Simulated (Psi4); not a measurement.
# CH2NSn (SMILES N#[C][SnH2]) at UBHLYP/def2-SVPD (core potential)

What is the energy change on altering one bond length of CH2NSn at UBHLYP/def2-SVPD (core potential)? 

Program for the calculation: Psi4 1.11.

**1. Starting point**

CH2NSn: 5 atoms, total charge 0, spin state doublet. As SMILES, `N#[C][SnH2]`. Geometry: relaxed at PBE0-D4/def2-TZVP.

Bond lengths: N1–C2 1.154 Å, C2–Sn3 2.115 Å, Sn3–H4 1.710 Å, Sn3–H5 1.710 Å. Angles: N1–C2–Sn3 175.8°, C2–Sn3–H4 105.7°, C2–Sn3–H5 105.7°, H4–Sn3–H5 113.6°.

**2. Energy and forces at UBHLYP/def2-SVPD (core potential)**

Input file run.py:

```python
import psi4

psi4.set_memory('2200 MB')
psi4.set_num_threads(1)
psi4.set_output_file('ch2nsn.out', False)

molecule = psi4.geometry("""
0 2
N      0.833800    -1.535700     1.665600
C      0.506000    -0.851500     0.796000
Sn     0.009600     0.331100    -0.886300
H     -1.648500     0.038200    -1.184000
H      0.349000     1.944400    -0.432600
symmetry c1
no_reorient
no_com
""")

psi4.set_options({
    'basis': 'def2-SVPD',
    'reference': 'uks',
    'puream': True,
    'e_convergence': 1e-09,
    'd_convergence': 1e-08,
    'scf_type': 'pk',
    'dft_radial_points': 99,
    'dft_spherical_points': 590,
    'maxiter': 100,
})

e, wfn = psi4.gradient('BHHLYP', return_wfn=True)
print('gradient / Eh bohr^-1')
print(e.np.round(6))
print(f'energy = {wfn.energy():.10f} Eh')
```

Run with:

```console
$ python run.py
```

ch2nsn.out:

```text
[...]
    !!!  WARNING: ECP capability is in beta. Please check occupations closely.  !!!
[...]
  Running in c1 symmetry.
[...]
  Nuclear repulsion =   94.907877767547262
[...]
  Multiplicity = 2
[...]
  Nalpha       = 19
  Nbeta        = 18
[...]
    Number of basis functions: 88
[...]
   @UKS iter   1:  -307.96665262854697   -1.56282e+00   5.11528e-03 DIIS/ADIIS
[...]
   @UKS iter  16:  -308.08886643058651   -1.42109e-12   6.42092e-09 DIIS
[...]
   @S^2 Observed:                7.535851527E-01
[...]
    Orbital Energies [Eh]
    ---------------------
    Alpha Occupied:
       1A    -14.816826     2A    -10.620807     3A     -5.440841
       4A     -3.726347     5A     -3.723443     6A     -3.720286
       7A     -1.191139     8A     -1.187289     9A     -1.187231
      10A     -1.183080    11A     -1.182941    12A     -1.021001
      13A     -0.649815    14A     -0.499053    15A     -0.432749
      16A     -0.430288    17A     -0.412814    18A     -0.396853
      19A     -0.291571
    Alpha Virtual:
      20A      0.004176    21A      0.008645    22A      0.015239
      23A      0.041709    24A      0.067120    25A      0.068095
[...]
  @UKS Final Energy:  -308.08886643058651
   => Energetics <=
    Nuclear Repulsion Energy =             94.9078777675472622
    One-Electron Energy =                -690.6601962227100557
    Two-Electron Energy =                 303.8082255294186780
    DFT Exchange-Correlation Energy =     -16.1447735048423482
    Empirical Dispersion Energy =           0.0000000000000000
    VV10 Nonlocal Energy =                  0.0000000000000000
    Total Energy =                       -308.0888664305865063
[...]
 Multipole Moments:
 ------------------------------------------------------------------------------------
     Multipole            Electronic (a.u.)      Nuclear  (a.u.)        Total (a.u.)
 ------------------------------------------------------------------------------------
 L = 1.  Multiply by 2.5417464519 to convert [e a0] to [Debye]
 Dipole X            :        -15.0928803           14.7101951           -0.3826853
 Dipole Y            :         13.4173968          -12.4572636            0.9601332
 Dipole Z            :          7.4211335           -8.8439183           -1.4227847
 Magnitude           :                                                    1.7585847
[...]
  -Total Gradient:
     Atom            X                  Y                   Z
    ------   -----------------  -----------------  -----------------
       1        0.003859143376    -0.008109226039     0.010432036662
       2       -0.005032139320     0.011025075957    -0.014727143714
       3        0.001383688019    -0.003188028843     0.004404566669
       4       -0.000458741079    -0.000201021198    -0.000190685650
       5        0.000248821855     0.000472411979     0.000081138634
[...]
```

The script printed:

```text
gradient / Eh bohr^-1
[[ 3.8590e-03 -8.1090e-03  1.0432e-02]
 [-5.0320e-03  1.1025e-02 -1.4727e-02]
 [ 1.3840e-03 -3.1880e-03  4.4050e-03]
 [-4.5900e-04 -2.0100e-04 -1.9100e-04]
 [ 2.4900e-04  4.7200e-04  8.1000e-05]]
energy = -308.0888664306 Eh
```

Wall time 46 s (1 thread of AMD EPYC 7R43 (Zen 3), shared host); peak memory 0.95 GiB.

**3. The distorted shape, same level**

Input file calc.dat:

```
memory 2.2 GB

molecule m {
  0 2
  N      1.331276    -1.447822     1.754918
  C      1.003476    -0.763622     0.885318
  Sn     0.507076     0.418978    -0.796982
  H     -1.648500     0.038200    -1.184000
  H      0.846476     2.032278    -0.343282
  units angstrom
  symmetry c1
}

set {
  basis                def2-SVPD
  reference            uks
  puream               true
  e_convergence        1e-09
  d_convergence        1e-08
  scf_type             pk
  dft_radial_points    99
  dft_spherical_points 590
  maxiter              100
}

energy_value, wavefunction = gradient('bhhlyp', return_wfn=True)
print_variables()
```

Run with:

```console
$ psi4 calc.dat calc.out -n 1
```

calc.out:

```text
[...]
    !!!  WARNING: ECP capability is in beta. Please check occupations closely.  !!!
[...]
  Running in c1 symmetry.
[...]
  Nuclear repulsion =   93.121091603709417
[...]
  Multiplicity = 2
[...]
  Nalpha       = 19
  Nbeta        = 18
[...]
    Number of basis functions: 88
[...]
   @UKS iter   1:  -307.88536496198276   -1.55785e+00   5.62936e-03 ADIIS/DIIS
[...]
   @UKS iter  18:  -308.05394067718390   -1.11982e-11   9.58592e-09 DIIS
[...]
   @S^2 Observed:                7.778699808E-01
[...]
    Orbital Energies [Eh]
    ---------------------
    Alpha Occupied:
       1A    -14.822143     2A    -10.624533     3A     -5.448895
       4A     -3.734677     5A     -3.730923     6A     -3.727863
       7A     -1.197881     8A     -1.194959     9A     -1.193167
      10A     -1.190933    11A     -1.188927    12A     -1.025407
      13A     -0.641992    14A     -0.494593    15A     -0.435283
      16A     -0.418140    17A     -0.416197    18A     -0.385517
      19A     -0.298017
    Alpha Virtual:
      20A     -0.050644    21A      0.009971    22A      0.010485
      23A      0.038588    24A      0.064290    25A      0.067505
[...]
  @UKS Final Energy:  -308.05394067718390
   => Energetics <=
    Nuclear Repulsion Energy =             93.1210916037094165
    One-Electron Energy =                -686.9439093352484633
    Two-Electron Energy =                 301.8803855923405308
    DFT Exchange-Correlation Energy =     -16.1115085379853582
    Empirical Dispersion Energy =           0.0000000000000000
    VV10 Nonlocal Energy =                  0.0000000000000000
    Total Energy =                       -308.0539406771839026
[...]
 Multipole Moments:
 ------------------------------------------------------------------------------------
     Multipole            Electronic (a.u.)      Nuclear  (a.u.)        Total (a.u.)
 ------------------------------------------------------------------------------------
 L = 1.  Multiply by 2.5417464519 to convert [e a0] to [Debye]
 Dipole X            :         -5.7726035            5.6929769           -0.0796266
 Dipole Y            :         18.2916968          -17.2965893            0.9951074
 Dipole Z            :        -27.7810125           26.4920467           -1.2889658
 Magnitude           :                                                    1.6303411
[...]
  -Total Gradient:
     Atom            X                  Y                   Z
    ------   -----------------  -----------------  -----------------
       1        0.003697142224    -0.007366220775     0.010444845558
       2       -0.005193400489     0.010092956598    -0.018132232833
       3        0.047553472905     0.008491030633     0.020112744623
       4       -0.046297597455    -0.008868197112    -0.009352418596
       5        0.000240354560    -0.002349314057    -0.003073522396
[...]
```

Run time: 36 s. Hardware: 1 thread of AMD EPYC 7R43 (Zen 3), shared host; peak memory 0.94 GiB.

**4. Outcome**

Level: UBHLYP/def2-SVPD (core potential).

| quantity | value |
| --- | --- |
| first shape: total energy | -308.08887 Eh |
| first shape: dipole moment | 4.47 D |
| first shape: HOMO energy (highest over α and β) | -7.93 eV |
| first shape: LUMO energy (lowest over α and β) | -3.25 eV |
| first shape: ⟨S²⟩ | 0.754 |
| first shape: largest force on an atom | 0.981 eV/Å |
| distorted shape: total energy | -308.05394 Eh |
| distorted shape: dipole moment | 4.14 D |
| distorted shape: HOMO energy (highest over α and β) | -8.11 eV |
| distorted shape: LUMO energy (lowest over α and β) | -3.52 eV |
| distorted shape: ⟨S²⟩ | 0.778 |
| distorted shape: largest force on an atom | 2.691 eV/Å |
| energy change with the Sn3–H4 bond stretched from 1.710 to 2.223 Å | 0.950 eV |

**Reading.** With the Sn3–H4 bond stretched from 1.710 to 2.223 Å the energy rises by 0.95 eV (21.9 kcal/mol). The first shape isn't relaxed at this level, so the change isn't measured from a minimum. The largest force (first shape) is 0.98 eV/Å: the shape isn't a stationary point for this species at this level.
